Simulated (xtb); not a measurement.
**C2H8GeS2 (SMILES SC[CH2][GeH2][SH]): GFN2-xTB**

Aim: the vertical ionisation energy of C2H8GeS2 at GFN2-xTB, from 2 runs. 

Program for the calculation: xtb 6.7.1.

13 further runs of the same task are left out: 13 set aside as unsound or not needed.

**1. The system as given**

C2H8GeS2 has 13 atoms, charge 0, and is taken as a singlet. SMILES: `SC[CH2][GeH2][SH]`. The shape comes from GFN2-xTB, which is rough for such elements, and wasn't checked as a minimum. This is one conformer, not always the lowest.

Bond lengths: S1–C2 1.833 Å, C2–C3 1.512 Å, C3–Ge4 1.995 Å, Ge4–S5 2.207 Å, S1–H6 1.333 Å, C2–H7 1.090 Å, C2–H8 1.089 Å, C3–H9 1.093 Å, C3–H10 1.094 Å, Ge4–H11 1.516 Å, Ge4–H12 1.505 Å, S5–H13 1.328 Å. Some angles: S1–C2–C3 112.1°, C2–C3–Ge4 111.8°, C3–Ge4–S5 111.2°, S1–C2–H7 107.8°, S1–C2–H8 104.5°, C3–C2–H7 111.9°, C3–C2–H8 111.3°, C2–S1–H6 96.1°, C2–C3–H9 109.9°, C2–C3–H10 109.9°.

**2. Energy and forces at GFN2-xTB**

Input file struc.xyz:

```xyz
13
C2H8GeS2
S     -2.178430     1.644000     1.318470
C     -1.129430     0.180370     0.975580
C     -0.234150     0.389890    -0.224150
Ge     0.873210    -1.223320    -0.613180
S      2.193080    -0.884940    -2.348730
H     -1.173480     2.479880     1.577820
H     -0.556230    -0.036820     1.877080
H     -1.838370    -0.628840     0.804620
H     -0.838970     0.627660    -1.102370
H      0.427880     1.243090    -0.049990
H      1.704330    -1.598470     0.597800
H      0.028670    -2.419630    -0.960510
H      2.721900     0.227130    -1.852430
```

The run is started by

```
$ xtb --grad --gfn2 --json -- struc.xyz | tee out.txt
```

The program printed:

```text
* xtb version 6.7.1
[...]
          :  # basis functions                  46          :
[...]
          :  # electrons                        32          :
[...]
          :  Hamiltonian                  GFN2-xTB          :
[...]
          :  net charge                          0          :
          :  unpaired electrons                  0          :
[...]
   *** convergence criteria satisfied after 12 iterations ***
[...]
         ::                     SUMMARY                     ::
         :::::::::::::::::::::::::::::::::::::::::::::::::::::
         :: total energy             -16.790908175030 Eh    ::
         :: gradient norm              0.000844464707 Eh/a0 ::
         :: HOMO-LUMO gap              4.271986405347 eV    ::
         ::.................................................::
         :: SCC energy               -16.920360918691 Eh    ::
         :: -> isotropic ES            0.006167259215 Eh    ::
         :: -> anisotropic ES          0.001282527089 Eh    ::
         :: -> anisotropic XC          0.009389061232 Eh    ::
         :: -> dispersion             -0.009056428796 Eh    ::
         :: repulsion energy           0.129452743662 Eh    ::
         :: add. restraining           0.000000000000 Eh    ::
         :: total charge               0.000000000000 e     ::
         :::::::::::::::::::::::::::::::::::::::::::::::::::::
[...]
        16        2.0000           -0.3786517             -10.3036 (HOMO)
        17                         -0.2216591              -6.0317 (LUMO)
[...]
     #   Z          covCN         q      C6AA      α(0)
     1  16 S        1.920    -0.286   153.433    20.848
     2   6 C        3.813     0.006    20.473     6.440
     3   6 C        3.735    -0.098    22.457     6.763
     4  32 Ge       3.663     0.174   168.450    23.312
     5  16 S        1.812    -0.289   153.542    20.856
     6   1 H        0.923     0.157     1.347     1.815
     7   1 H        0.925     0.042     2.426     2.436
     8   1 H        0.925     0.050     2.324     2.384
     9   1 H        0.924     0.058     2.227     2.334
    10   1 H        0.924     0.042     2.418     2.432
    11   1 H        0.934    -0.018     3.382     2.875
    12   1 H        0.937    -0.012     3.266     2.826
    13   1 H        0.923     0.175     1.234     1.737
[...]
     #   Z sym  total        # sym  WBO       # sym  WBO       # sym  WBO
 ---------------------------------------------------------------------------
     1  16 S    2.005 --     2 C    0.981     6 H    0.964
     2   6 C    3.978 --     3 C    1.032     1 S    0.981     7 H    0.977
                             8 H    0.974
     3   6 C    3.990 --     2 C    1.032     9 H    0.961    10 H    0.961
                             4 Ge   0.840
     4  32 Ge   3.640 --     5 S    1.035     3 C    0.840    12 H    0.836
                            11 H    0.821
     5  16 S    2.139 --     4 Ge   1.035    13 H    0.926
     6   1 H    0.975 --     1 S    0.964
     7   1 H    0.998 --     2 C    0.977
     8   1 H    0.998 --     2 C    0.974
     9   1 H    0.997 --     3 C    0.961
    10   1 H    0.998 --     3 C    0.961
[...]
molecular dipole:
                 x           y           z       tot (Debye)
 q only:        0.521       0.145       0.375
   full:        0.470       0.226       0.644       2.107
molecular quadrupole (traceless):
[...]
          | TOTAL ENERGY              -16.790908175030 Eh   |
          | GRADIENT NORM               0.000844464707 Eh/α |
          | HOMO-LUMO GAP               4.271986405347 eV   |
           -------------------------------------------------
[...]
```

Standard error:

```text
normal termination of xtb
```

Run time: 0.029 s. Hardware: 1 thread of AMD EPYC 9R45 (Zen 5), shared host.

**3. The doublet cation**

Input file input.xyz:

```xyz
13
start
S     -2.178430     1.644000     1.318470
C     -1.129430     0.180370     0.975580
C     -0.234150     0.389890    -0.224150
Ge     0.873210    -1.223320    -0.613180
S      2.193080    -0.884940    -2.348730
H     -1.173480     2.479880     1.577820
H     -0.556230    -0.036820     1.877080
H     -1.838370    -0.628840     0.804620
H     -0.838970     0.627660    -1.102370
H      0.427880     1.243090    -0.049990
H      1.704330    -1.598470     0.597800
H      0.028670    -2.419630    -0.960510
H      2.721900     0.227130    -1.852430
```

The run is started by

```
$ xtb input.xyz --gfn 2 -c 1 -u 1 --grad > out.txt 2> xtb.err
```

The program printed, shortened:

```text
* xtb version 6.7.1
[...]
          :  # basis functions                  46          :
[...]
          :  # electrons                        31          :
[...]
          :  Hamiltonian                  GFN2-xTB          :
[...]
          :  net charge                          1          :
          :  unpaired electrons                  1          :
[...]
   *** convergence criteria satisfied after 19 iterations ***
[...]
         ::                     SUMMARY                     ::
         :::::::::::::::::::::::::::::::::::::::::::::::::::::
         :: total energy             -16.315623292838 Eh    ::
         :: gradient norm              0.023085162047 Eh/a0 ::
         :: HOMO-LUMO gap              4.876718240299 eV    ::
         ::.................................................::
         :: SCC energy               -16.445076036500 Eh    ::
         :: -> isotropic ES            0.081984672895 Eh    ::
         :: -> anisotropic ES         -0.001672934283 Eh    ::
         :: -> anisotropic XC          0.006251988981 Eh    ::
         :: -> dispersion             -0.008153717057 Eh    ::
         :: repulsion energy           0.129452743662 Eh    ::
         :: add. restraining           0.000000000000 Eh    ::
         :: total charge               1.000000000000 e     ::
         :::::::::::::::::::::::::::::::::::::::::::::::::::::
[...]
        16        1.0535           -0.5656493             -15.3921 (HOMO)
        17                         -0.3864332             -10.5154 (LUMO)
[...]
molecular dipole:
                 x           y           z       tot (Debye)
 q only:        0.359       0.550       0.077
   full:        0.420       0.741       0.145       2.195
molecular quadrupole (traceless):
[...]
          | TOTAL ENERGY              -16.315623292838 Eh   |
          | GRADIENT NORM               0.023085162047 Eh/α |
          | HOMO-LUMO GAP               4.876718240299 eV   |
           -------------------------------------------------
[...]
```

Standard error:

```text
normal termination of xtb
```

Run time: 0.029 s. Hardware: 1 thread of AMD EPYC 9R45 (Zen 5), shared host.

**4. Results**

Level: GFN2-xTB.

```
                                          quantity          value
                    singlet C2H8GeS2: total energy   -16.79091 Eh
                   singlet C2H8GeS2: dipole moment         2.11 D
                     singlet C2H8GeS2: HOMO energy      -10.30 eV
                     singlet C2H8GeS2: LUMO energy       -6.03 eV
                   singlet C2H8GeS2: HOMO–LUMO gap        4.27 eV
               singlet C2H8GeS2: dispersion energy  -23.78 kJ/mol
        singlet C2H8GeS2: largest force on an atom     0.024 eV/Å
  singlet C2H8GeS2: mean polarisability (D4 model)     97.1 bohr³
                      doublet cation: total energy   -16.31562 Eh
       doublet cation: HOMO energy (partly filled)      -15.39 eV
                       doublet cation: LUMO energy      -10.52 eV
                 doublet cation: dispersion energy  -21.41 kJ/mol
          doublet cation: largest force on an atom     0.740 eV/Å
    doublet cation: mean polarisability (D4 model)     92.9 bohr³
vertical ionisation energy (to the doublet cation)      12.933 eV
```

**Reading.** Removing an electron at fixed nuclei costs 12.93 eV (1248 kJ/mol). xTB total energies overstate such differences by several eV unless an empirical shift is taken off; none is applied here. Mulliken charges (singlet C2H8GeS2) run from -0.29 on S5 to +0.18 on H13.
